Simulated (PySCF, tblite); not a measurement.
# C₆H₄N₂: protonation, part 2 of 3

tblite 0.8.0 and PySCF 2.14.0. Atoms count from 0. The steps go on from the part before.

## 12. Relaxing the molecule with GFN2-xTB

This step treats C₆H₅N₂+, `[NH+]#Cc1cccnc1`.

What the job is given:

```
{"job": {"kind": "relax", "xc": "GFN2-xTB", "basis": "xTB"}, "charge": 1, "multiplicity": 1}
N      3.518500     0.376200    -0.069600
C      2.344100     0.227300    -0.067400
C      0.957400     0.003000    -0.017800
C      0.045000     1.104700    -0.008900
C     -1.317100     0.814000     0.043200
C     -1.739000    -0.516700     0.009800
N     -0.885900    -1.539500    -0.022800
C      0.425100    -1.283600    -0.026000
H      0.433300     2.107900     0.019500
H     -2.057200     1.622600     0.062700
H     -2.803000    -0.763300     0.026500
H      1.084300    -2.158300    -0.056100
H      3.868700     0.352000    -1.016300
```

Standard output:

```text
step      E/eV     max force
  0    -563.34953    2.319
  1    -563.53039    2.108
  2    -563.61040    2.426
  3    -563.77172    1.402
  4    -563.86891    0.702
  5    -563.91415    0.668
  6    -563.97287    0.537
  7    -563.99929    0.445
  8    -564.01536    0.435
  9    -564.03444    0.460
 10    -564.05042    0.422
 11    -564.06638    0.256
 12    -564.07287    0.278
 13    -564.08093    0.272
 14    -564.08763    0.213
 15    -564.09202    0.158
 16    -564.09508    0.159
 17    -564.09807    0.158
 18    -564.10077    0.168
 19    -564.10286    0.131
 20    -564.10423    0.108
 21    -564.10533    0.097
 22    -564.10698    0.119
 23    -564.10902    0.125
 24    -564.11115    0.132
 25    -564.11324    0.146
 26    -564.11555    0.140
 27    -564.11775    0.145
 28    -564.11926    0.089
 29    -564.12008    0.085
 30    -564.12071    0.088
 31    -564.12143    0.084
 32    -564.12218    0.078
 33    -564.12273    0.045
 34    -564.12300    0.045
 35    -564.12319    0.048
 36    -564.12343    0.043
 37    -564.12368    0.049
 38    -564.12394    0.046
 39    -564.12425    0.058
 40    -564.12471    0.072
 41    -564.12530    0.066
 42    -564.12587    0.067
 43    -564.12629    0.058
 44    -564.12666    0.054
 45    -564.12711    0.069
 46    -564.12755    0.056
 47    -564.12787    0.050
 48    -564.12808    0.048
 49    -564.12828    0.044
 50    -564.12849    0.035
 51    -564.12862    0.027
 52    -564.12868    0.017
 53    -564.12870    0.014
 54    -564.12872    0.013
 55    -564.12873    0.010
```

The steps of the relaxation: (not every step is listed)

| step | energy from step 0 (eV) | largest force (eV/Å) |
| --- | --- | --- |
| 0 | 0.0000 | 2.3191 |
| 1 | -0.1809 | 2.1078 |
| 2 | -0.2609 | 2.4260 |
| 3 | -0.4222 | 1.4015 |
| 4 | -0.5194 | 0.7022 |
| 5 | -0.5646 | 0.6682 |
| 6 | -0.6233 | 0.5367 |
| 7 | -0.6498 | 0.4453 |
| 8 | -0.6658 | 0.4346 |
| 12 | -0.7233 | 0.2781 |
| 16 | -0.7456 | 0.1592 |
| 20 | -0.7547 | 0.1079 |
| 24 | -0.7616 | 0.1318 |
| 28 | -0.7697 | 0.0886 |
| 32 | -0.7726 | 0.0779 |
| 36 | -0.7739 | 0.0427 |
| 40 | -0.7752 | 0.0723 |
| 44 | -0.7771 | 0.0544 |
| 48 | -0.7785 | 0.0478 |
| 50 | -0.7790 | 0.0354 |
| 51 | -0.7791 | 0.0270 |
| 52 | -0.7792 | 0.0173 |
| 53 | -0.7792 | 0.0136 |
| 54 | -0.7792 | 0.0132 |
| 55 | -0.7792 | 0.0102 |

Close pairs (by a distance rule), those that changed most:

| bond | before (Å) | after (Å) | change (Å) |
| --- | --- | --- | --- |
| C1–C2 | 1.406 | 1.367 | -0.039 |
| N6–C7 | 1.336 | 1.298 | -0.037 |
| C2–C7 | 1.392 | 1.428 | +0.035 |
| N0–C1 | 1.184 | 1.157 | -0.026 |
| C2–C3 | 1.430 | 1.411 | -0.020 |
| C4–H9 | 1.096 | 1.078 | -0.018 |
| C7–H11 | 1.096 | 1.080 | -0.015 |
| C3–C4 | 1.394 | 1.380 | -0.014 |

The next job starts from the end point, and lists it.

## 13. Harmonic vibrations with GFN2-xTB

What the job is given:

```
{"job": {"kind": "ir", "xc": "GFN2-xTB", "basis": "xTB"}, "charge": 1, "multiplicity": 1}
N      3.405041     0.286795    -0.383772
C      2.254205     0.233306    -0.273152
C      0.905633     0.052422    -0.142961
C     -0.014412     1.118289    -0.051975
C     -1.355451     0.820521     0.074532
C     -1.744898    -0.517847     0.107194
N     -0.877916    -1.515835     0.022019
C      0.393098    -1.279503    -0.097334
H      0.334449     2.139254    -0.081415
H     -2.090113     1.606250     0.146878
H     -2.782797    -0.806300     0.204025
H      1.050310    -2.134662    -0.160748
H      4.397071     0.343631    -0.486469
```

Standard output:

```text
mode    cm-1     km/mol
  1     110.3      0.73
  2     120.6      3.44
  3     218.6      8.56
  4     300.1    133.45
  5     364.3     18.94
  6     395.1    106.17
  7     448.4      1.57
  8     537.3     67.30
  9     550.1      8.96
 10     598.6      2.17
 11     651.6     33.84
 12     780.7     16.70
 13     788.3     11.03
 14     866.7      0.03
 15     923.1      0.03
 16     929.1      1.10
 17     980.7     40.40
 18    1082.0      2.18
 19    1122.1      6.67
 20    1181.9      7.83
 21    1226.7     40.12
 22    1236.9      1.87
 23    1266.8     42.97
 24    1398.0     28.90
 25    1411.9     44.93
 26    1502.2     72.34
 27    1555.1    223.17
 28    2303.4    850.38
 29    3079.2      7.33
 30    3082.6      2.42
 31    3097.0      2.46
 32    3115.5      4.25
 33    3538.7   1105.43
ZPE 243.822  H(298)-E 265.469  G(298)-E 161.692 kJ/mol  S 348.07 J/(mol K)
```

Which atoms move in the most intense modes:

| cm⁻¹ | km/mol | atoms |
| --- | --- | --- |
| 300 | 133.4 | H12 49 %, N0 11 % |
| 395 | 106.2 | H12 49 %, C1 28 %, N0 14 % |
| 537 | 67.3 | H12 34 %, C1 34 % |
| 1412 | 44.9 | C2 24 %, C4 16 %, C7 11 %, C5 11 % |
| 1502 | 72.3 | C5 39 %, C4 18 %, C2 11 % |
| 1555 | 223.2 | N6 26 %, C3 24 %, C4 21 %, C7 18 % |
| 2303 | 850.4 | C1 64 %, N0 29 % |
| 3539 | 1105.4 | H12 90 % |

## 14. Optimising the geometry at PBE0-D3(BJ)/def2-SVP

This step treats C₆H₅N₂+, `[NH+]#Cc1cccnc1`.

Settings changed since step 13:

```diff
@@ -1,2 +1,2 @@
-{"job": {"kind": "ir", "xc": "GFN2-xTB", "basis": "xTB"}, "charge": 1, "multiplicity": 1}
+{"job": {"xc": "PBE0", "basis": "def2-SVP", "d3": "d3bj", "grid": 1, "kind": "geom"}, "charge": 1, "multiplicity": 1}
 N      3.405041     0.286795    -0.383772
```

Standard output:

```text
step   0  E = -340.20495085  max force = 0.031595
step   1  E = -340.20552101  max force = 0.014781
step   2  E = -340.20712788  max force = 0.008960
step   3  E = -340.20732665  max force = 0.003946
step   4  E = -340.20735999  max force = 0.001479
step   5  E = -340.20732494  max force = 0.003358
step   6  E = -340.20737647  max force = 0.000266
step   7  E = -340.20737688  max force = 0.000078
optimisation converged
```

Wall time 59 s (1 thread of Arm Neoverse V1, shared host); peak memory 0.64 GiB.

Step by step:

| step | energy from step 0 (eV) | largest force component (eV/Å) |
| --- | --- | --- |
| 0 | 0.0000 | 1.6247 |
| 1 | -0.0155 | 0.7601 |
| 2 | -0.0592 | 0.4607 |
| 3 | -0.0646 | 0.2029 |
| 4 | -0.0656 | 0.0761 |
| 5 | -0.0646 | 0.1727 |
| 6 | -0.0660 | 0.0137 |
| 7 | -0.0660 | 0.0040 |

Distances of close pairs at the start and the end, largest changes first:

| bond | before (Å) | after (Å) | change (Å) |
| --- | --- | --- | --- |
| C1–C2 | 1.367 | 1.398 | +0.031 |
| N6–C7 | 1.298 | 1.314 | +0.016 |
| C7–H11 | 1.080 | 1.096 | +0.016 |
| N0–H12 | 0.999 | 1.014 | +0.015 |
| C5–H10 | 1.082 | 1.096 | +0.014 |
| C4–H9 | 1.078 | 1.091 | +0.013 |
| C3–H8 | 1.079 | 1.092 | +0.013 |
| C5–N6 | 1.325 | 1.334 | +0.009 |

The end geometry stands in the next job.

| at the end point | value |
| --- | --- |
| point group (found at 0.08 Å tolerance) | Cs |
| rotational constants (GHz, main isotopes) | 5.736, 1.526, 1.205 |

## 15. Harmonic vibrations (C₆H₅N₂+, [NH+]#Cc1cccnc1): PBE0-D3(BJ)/def2-SVP

What the job is given:

```
{"job": {"xc": "PBE0", "basis": "def2-SVP", "d3": "d3bj", "grid": 2, "kind": "hessian"}, "charge": 1, "multiplicity": 1}
N      3.400982     0.393169    -0.404468
C      2.263779     0.238397    -0.287966
C      0.889947     0.018621    -0.147609
C     -0.016840     1.098090    -0.056938
C     -1.357045     0.788967     0.078885
C     -1.735663    -0.559867     0.118344
N     -0.874961    -1.575184     0.032493
C      0.406554    -1.314439    -0.097617
H      0.330042     2.132930    -0.092858
H     -2.108731     1.576437     0.154314
H     -2.791658    -0.831182     0.225239
H      1.095186    -2.164239    -0.166540
H      4.400330     0.529989    -0.505380
```

Standard output:

```text
coarse grid: 11744 points
cycle   1  E = -340.1174055417  dE =  1.750e+00  |g| = 3.885e-01  |ddm| = 4.384e+00
cycle   2  E = -340.0176605553  dE =  9.974e-02  |g| = 7.281e-01  |ddm| = 1.870e+00
cycle   3  E = -340.1617004510  dE = -1.440e-01  |g| = 1.046e-01  |ddm| = 1.256e+00
cycle   4  E = -340.1634529663  dE = -1.753e-03  |g| = 6.412e-02  |ddm| = 1.610e-01
cycle   5  E = -340.1645643203  dE = -1.111e-03  |g| = 1.163e-02  |ddm| = 8.401e-02
cycle   6  E = -340.1645933753  dE = -2.905e-05  |g| = 5.659e-03  |ddm| = 1.907e-02
cycle   7  E = -340.1646015013  dE = -8.126e-06  |g| = 1.082e-03  |ddm| = 5.828e-03
final grid: 116096 points
cycle   8  E = -340.2073951725  dE = -2.685e-05  |g| = 5.827e-03  |ddm| = 4.159e-02
cycle   9  E = -340.2073941132  dE =  1.059e-06  |g| = 6.519e-03  |ddm| = 1.380e-02
cycle  10  E = -340.2074035130  dE = -9.400e-06  |g| = 1.616e-03  |ddm| = 7.247e-03
cycle  11  E = -340.2074040945  dE = -5.815e-07  |g| = 4.243e-04  |ddm| = 1.672e-03
cycle  12  E = -340.2074041329  dE = -3.836e-08  |g| = 1.267e-04  |ddm| = 4.736e-04
cycle  13  E = -340.2074041365  dE = -3.634e-09  |g| = 3.962e-05  |ddm| = 1.563e-04
cycle  14  E = -340.2074041369  dE = -3.859e-10  |g| = 1.308e-05  |ddm| = 6.344e-05
cycle  15  E = -340.2074041370  dE = -4.934e-11  |g| = 3.267e-06  |ddm| = 2.091e-05
converged SCF energy = -340.2074041370

mode    cm-1
  1     135.3
  2     153.3
  3     328.4
  4     402.1
  5     448.8
  6     475.2
  7     582.4
  8     602.3
  9     627.6
 10     666.8
 11     696.8
 12     799.3
 13     825.3
 14     949.3
 15    1004.5
 16    1025.0
 17    1039.9
 18    1074.8
 19    1153.2
 20    1239.4
 21    1263.0
 22    1341.6
 23    1376.7
 24    1472.5
 25    1508.6
 26    1616.2
 27    1666.9
 28    2377.8
 29    3197.6
 30    3211.7
 31    3236.1
 32    3251.8
 33    3727.5
ZPE 260.054  H(298)-E 279.493  G(298)-E 179.848 kJ/mol  S 334.21 J/(mol K)
```

It took 6.7 min on 1 thread of Arm Neoverse V1, shared host; peak memory 1.9 GiB.

Zero-point energy 260.05 kJ/mol (xTB gave 243.82).

## 16. Single point (C6H5N2+, [NH+]#Cc1cccnc1): wB97X-D3(BJ)/def2-TZVP

Geometry: PBE0-D3(BJ)/def2-SVP.

Settings changed since step 15:

```diff
@@ -1,2 +1,2 @@
-{"job": {"xc": "PBE0", "basis": "def2-SVP", "d3": "d3bj", "grid": 2, "kind": "hessian"}, "charge": 1, "multiplicity": 1}
+{"job": {"kind": "sp", "xc": "wB97X", "basis": "def2-TZVP", "d3": "d3bj", "grid": 2}, "charge": 1, "multiplicity": 1}
 N      3.400982     0.393169    -0.404468
```

Standard output:

```text
coarse grid: 11744 points
cycle   1  E = -341.0368993558  dE =  2.212e+00  |g| = 5.221e-01  |ddm| = 3.201e+00
cycle   2  E = -341.0591934168  dE = -2.229e-02  |g| = 5.332e-01  |ddm| = 1.006e+00
cycle   3  E = -341.1184388305  dE = -5.925e-02  |g| = 1.163e-01  |ddm| = 3.909e-01
cycle   4  E = -341.1210298322  dE = -2.591e-03  |g| = 4.532e-02  |ddm| = 1.181e-01
cycle   5  E = -341.1214517951  dE = -4.220e-04  |g| = 1.519e-02  |ddm| = 4.751e-02
cycle   6  E = -341.1215087624  dE = -5.697e-05  |g| = 4.185e-03  |ddm| = 1.852e-02
cycle   7  E = -341.1215174031  dE = -8.641e-06  |g| = 1.728e-03  |ddm| = 9.986e-03
final grid: 116096 points
cycle   8  E = -341.0950527493  dE = -5.479e-05  |g| = 2.762e-03  |ddm| = 1.014e-01
cycle   9  E = -341.0950542127  dE = -1.463e-06  |g| = 1.843e-03  |ddm| = 7.537e-03
cycle  10  E = -341.0950550531  dE = -8.404e-07  |g| = 5.883e-04  |ddm| = 1.865e-03
cycle  11  E = -341.0950551802  dE = -1.270e-07  |g| = 2.908e-04  |ddm| = 8.581e-04
cycle  12  E = -341.0950552139  dE = -3.372e-08  |g| = 1.103e-04  |ddm| = 3.768e-04
cycle  13  E = -341.0950552245  dE = -1.061e-08  |g| = 6.143e-05  |ddm| = 2.504e-04
cycle  14  E = -341.0950552269  dE = -2.385e-09  |g| = 2.211e-05  |ddm| = 1.239e-04
converged SCF energy = -341.0950552269
```

It took 22 s on 1 thread of Arm Neoverse V1, shared host; peak memory 1.2 GiB.

## 17. Protonation: wB97X-D3(BJ)/def2-TZVP

This step combines the energies above: geometries from PBE0-D3(BJ)/def2-SVP, zero-point and thermal terms from PBE0-D3(BJ)/def2-SVP.

What the job is given:

```
{"job": {"kind": "pa", "geom": {"xc": "PBE0", "basis": "def2-SVP", "d3": "d3bj", "grid": 1}, "hess": 1, "level": {"xc": "wB97X", "basis": "def2-TZVP", "d3": "d3bj"}}, "charge": 0, "multiplicity": 1}
N      3.502301     0.382334    -0.064353
C      2.354808     0.218597    -0.044386
C      0.939989     0.010604    -0.020949
C      0.047454     1.090126     0.011693
C     -1.313872     0.817845     0.031901
C     -1.728019    -0.514928     0.018597
N     -0.886276    -1.545363    -0.011834
C      0.413689    -1.292568    -0.030982
H      0.424297     2.114693     0.020698
H     -2.047867     1.625242     0.057385
H     -2.796130    -0.759293     0.033337
H      1.092779    -2.151579    -0.055976
```

Output (the driver's rows laid out field by field):

```text
protonation site by site, wB97X-D3(BJ)/def2-TZVP // PBE0-D3(BJ)/def2-SVP

row 1
  formula                 C6H5N2
  charge                  1
  multiplicity            1
  smiles                  N#Cc1ccc[nH+]c1
  kept                    yes
  pieces                  1
  point_group             Cs
  atom                    6
  element                 N
  electronic              915.89
  enthalpy                885.67
  free_energy             853.84
  share_gas               1.0

row 2
  formula                 C6H5N2
  charge                  1
  multiplicity            1
  smiles                  [NH+]#Cc1cccnc1
  kept                    yes
  pieces                  1
  point_group             Cs
  atom                    0
  element                 N
  electronic              829.84
  enthalpy                806.35
  free_energy             776.08
  share_gas               2.383e-14
```

Wall time 23 min (1 thread of Arm Neoverse V1, shared host); peak memory 1.2 GiB.

Energy given off on adding a proton (kJ/mol, gas phase, 298 K for the thermal columns):

| site | product | electronic | enthalpy | free energy |
| --- | --- | --- | --- | --- |
| N6 | N#Cc1ccc[nH+]c1 | 915.9 | 885.7 | 853.8 |
| N0 | [NH+]#Cc1cccnc1 | 829.8 | 806.4 | 776.1 |

## 18. Single point (C₆H₄N₂): wB97X-D3(BJ)/6-31+G*

Geometry: PBE0-D3(BJ)/def2-SVP.

Settings changed since step 17:

```diff
@@ -1,2 +1,2 @@
-{"job": {"kind": "pa", "geom": {"xc": "PBE0", "basis": "def2-SVP", "d3": "d3bj", "grid": 1}, "hess": 1, "level": {"xc": "wB97X", "basis": "def2-TZVP", "d3": "d3bj"}}, "charge": 0, "multiplicity": 1}
+{"job": {"kind": "sp", "xc": "wB97X", "basis": "6-31+G*", "d3": "d3bj", "grid": 2}, "charge": 0, "multiplicity": 1}
 N      3.502301     0.382334    -0.064353
```

Standard output:

```text
coarse grid: 11120 points
cycle   1  E = -340.6481480088  dE =  1.803e+00  |g| = 5.747e-01  |ddm| = 6.090e+00
cycle   2  E = -340.5941358933  dE =  5.401e-02  |g| = 8.321e-01  |ddm| = 3.374e+00
cycle   3  E = -340.7411538891  dE = -1.470e-01  |g| = 6.262e-02  |ddm| = 1.232e+00
cycle   4  E = -340.7419943600  dE = -8.405e-04  |g| = 4.170e-02  |ddm| = 3.709e-01
cycle   5  E = -340.7424010641  dE = -4.067e-04  |g| = 9.444e-03  |ddm| = 9.762e-02
cycle   6  E = -340.7424235044  dE = -2.244e-05  |g| = 3.479e-03  |ddm| = 3.411e-02
cycle   7  E = -340.7424273705  dE = -3.866e-06  |g| = 1.087e-03  |ddm| = 1.217e-02
final grid: 110720 points
cycle   8  E = -340.6659820130  dE = -2.951e-05  |g| = 2.462e-03  |ddm| = 1.357e-01
cycle   9  E = -340.6659835271  dE = -1.514e-06  |g| = 1.472e-03  |ddm| = 1.367e-02
cycle  10  E = -340.6659840658  dE = -5.387e-07  |g| = 2.778e-04  |ddm| = 4.039e-03
cycle  11  E = -340.6659840893  dE = -2.350e-08  |g| = 1.437e-04  |ddm| = 1.763e-03
cycle  12  E = -340.6659840956  dE = -6.232e-09  |g| = 4.068e-05  |ddm| = 5.640e-04
converged SCF energy = -340.6659840956
```

Wall time 7 s (1 thread of Arm Neoverse V1, shared host); peak memory 0.81 GiB.

## 19. Single point (C6H5N2+, N#Cc1ccc[nH+]c1): wB97X-D3(BJ)/6-31+G*

Geometry: PBE0-D3(BJ)/def2-SVP.

What the job is given:

```
{"job": {"kind": "sp", "xc": "wB97X", "basis": "6-31+G*", "d3": "d3bj", "grid": 2}, "charge": 1, "multiplicity": 1}
N      3.532121     0.439541     0.009805
C      2.389190     0.258054    -0.017920
C      0.977231     0.037953    -0.052100
C      0.063608     1.101867     0.050300
C     -1.305328     0.845781     0.012712
C     -1.745125    -0.458941    -0.124943
N     -0.841823    -1.451559    -0.219838
C      0.484341    -1.257121    -0.189546
H      0.435955     2.123429     0.159345
H     -2.033387     1.654927     0.090829
H     -2.798970    -0.741762    -0.162677
H      1.128601    -2.134364    -0.275696
H     -1.183238    -2.408694    -0.321624
```

Standard output:

```text
coarse grid: 11744 points
cycle   1  E = -340.9432351248  dE =  2.250e+00  |g| = 6.647e-01  |ddm| = 5.911e+00
cycle   2  E = -340.9009265640  dE =  4.231e-02  |g| = 9.128e-01  |ddm| = 3.702e+00
cycle   3  E = -341.0855048840  dE = -1.846e-01  |g| = 9.970e-02  |ddm| = 1.487e+00
cycle   4  E = -341.0872618171  dE = -1.757e-03  |g| = 6.537e-02  |ddm| = 5.936e-01
cycle   5  E = -341.0882471979  dE = -9.854e-04  |g| = 1.385e-02  |ddm| = 1.465e-01
cycle   6  E = -341.0882969871  dE = -4.979e-05  |g| = 4.019e-03  |ddm| = 3.568e-02
cycle   7  E = -341.0883022122  dE = -5.225e-06  |g| = 8.223e-04  |ddm| = 1.546e-02
final grid: 116096 points
cycle   8  E = -341.0108197114  dE = -3.171e-05  |g| = 2.929e-03  |ddm| = 1.316e-01
cycle   9  E = -341.0108212746  dE = -1.563e-06  |g| = 2.328e-03  |ddm| = 1.265e-02
cycle  10  E = -341.0108223693  dE = -1.095e-06  |g| = 3.778e-04  |ddm| = 3.830e-03
cycle  11  E = -341.0108224132  dE = -4.382e-08  |g| = 2.059e-04  |ddm| = 1.377e-03
cycle  12  E = -341.0108224251  dE = -1.195e-08  |g| = 4.397e-05  |ddm| = 8.657e-04
cycle  13  E = -341.0108224259  dE = -7.773e-10  |g| = 2.088e-05  |ddm| = 1.893e-04
converged SCF energy = -341.0108224259
```

Run time: 8 s. Hardware: 1 thread of Arm Neoverse V1, shared host; peak memory 0.85 GiB.

## 20. Single point (C6H5N2+, [NH+]#Cc1cccnc1): wB97X-D3(BJ)/6-31+G*

Geometry: PBE0-D3(BJ)/def2-SVP.

What the job is given:

```
{"job": {"kind": "sp", "xc": "wB97X", "basis": "6-31+G*", "d3": "d3bj", "grid": 2}, "charge": 1, "multiplicity": 1}
N      3.400982     0.393169    -0.404468
C      2.263779     0.238397    -0.287966
C      0.889947     0.018621    -0.147609
C     -0.016840     1.098090    -0.056938
C     -1.357045     0.788967     0.078885
C     -1.735663    -0.559867     0.118344
N     -0.874961    -1.575184     0.032493
C      0.406554    -1.314439    -0.097617
H      0.330042     2.132930    -0.092858
H     -2.108731     1.576437     0.154314
H     -2.791658    -0.831182     0.225239
H      1.095186    -2.164239    -0.166540
H      4.400330     0.529989    -0.505380
```

Standard output:

```text
coarse grid: 11744 points
cycle   1  E = -340.9670347972  dE =  2.255e+00  |g| = 5.131e-01  |ddm| = 1.377e+01
cycle   2  E = -340.9945758325  dE = -2.754e-02  |g| = 5.018e-01  |ddm| = 4.415e+00
cycle   3  E = -341.0495291560  dE = -5.495e-02  |g| = 1.153e-01  |ddm| = 1.235e+00
cycle   4  E = -341.0523035930  dE = -2.774e-03  |g| = 4.175e-02  |ddm| = 3.936e-01
cycle   5  E = -341.0526961241  dE = -3.925e-04  |g| = 1.463e-02  |ddm| = 9.252e-02
cycle   6  E = -341.0527521359  dE = -5.601e-05  |g| = 3.686e-03  |ddm| = 3.819e-02
cycle   7  E = -341.0527594234  dE = -7.287e-06  |g| = 1.595e-03  |ddm| = 1.633e-02
final grid: 116096 points
cycle   8  E = -340.9757600129  dE = -3.231e-05  |g| = 2.766e-03  |ddm| = 1.368e-01
cycle   9  E = -340.9757619703  dE = -1.957e-06  |g| = 1.825e-03  |ddm| = 1.331e-02
cycle  10  E = -340.9757628245  dE = -8.542e-07  |g| = 3.640e-04  |ddm| = 5.767e-03
cycle  11  E = -340.9757629030  dE = -7.857e-08  |g| = 2.058e-04  |ddm| = 2.516e-03
cycle  12  E = -340.9757629269  dE = -2.383e-08  |g| = 8.011e-05  |ddm| = 1.034e-03
cycle  13  E = -340.9757629320  dE = -5.121e-09  |g| = 4.231e-05  |ddm| = 4.630e-04
converged SCF energy = -340.9757629320
```

Wall time 8.1 s (1 thread of Arm Neoverse V1, shared host); peak memory 0.84 GiB.

## 21. Protonation: wB97X-D3(BJ)/6-31+G*

This step combines the energies above: geometries from PBE0-D3(BJ)/def2-SVP, zero-point and thermal terms from PBE0-D3(BJ)/def2-SVP.

What the job is given:

```
{"job": {"kind": "pa", "geom": {"xc": "PBE0", "basis": "def2-SVP", "d3": "d3bj", "grid": 1}, "hess": 1, "level": {"xc": "wB97X", "basis": "6-31+G*", "d3": "d3bj"}}, "charge": 0, "multiplicity": 1}
N      3.502301     0.382334    -0.064353
C      2.354808     0.218597    -0.044386
C      0.939989     0.010604    -0.020949
C      0.047454     1.090126     0.011693
C     -1.313872     0.817845     0.031901
C     -1.728019    -0.514928     0.018597
N     -0.886276    -1.545363    -0.011834
C      0.413689    -1.292568    -0.030982
H      0.424297     2.114693     0.020698
H     -2.047867     1.625242     0.057385
H     -2.796130    -0.759293     0.033337
H      1.092779    -2.151579    -0.055976
```

Output (the driver's rows laid out field by field):

```text
protonation site by site, wB97X-D3(BJ)/6-31+G* // PBE0-D3(BJ)/def2-SVP

row 1
  formula                 C6H5N2
  charge                  1
  multiplicity            1
  smiles                  N#Cc1ccc[nH+]c1
  kept                    yes
  pieces                  1
  point_group             Cs
  atom                    6
  element                 N
  electronic              905.37
  enthalpy                875.15
  free_energy             843.33
  share_gas               1.0

row 2
  formula                 C6H5N2
  charge                  1
  multiplicity            1
  smiles                  [NH+]#Cc1cccnc1
  kept                    yes
  pieces                  1
  point_group             Cs
  atom                    0
  element                 N
  electronic              813.32
  enthalpy                789.84
  free_energy             759.57
  share_gas               2.118e-15
```

It took 23 s on 1 thread of Arm Neoverse V1, shared host; peak memory 0.84 GiB.

Energy given off on adding a proton (kJ/mol, gas phase, 298 K for the thermal columns):

| site | product | electronic | enthalpy | free energy |
| --- | --- | --- | --- | --- |
| N6 | N#Cc1ccc[nH+]c1 | 905.4 | 875.1 | 843.3 |
| N0 | [NH+]#Cc1cccnc1 | 813.3 | 789.8 | 759.6 |

(Part 2 of 3 ends here.)
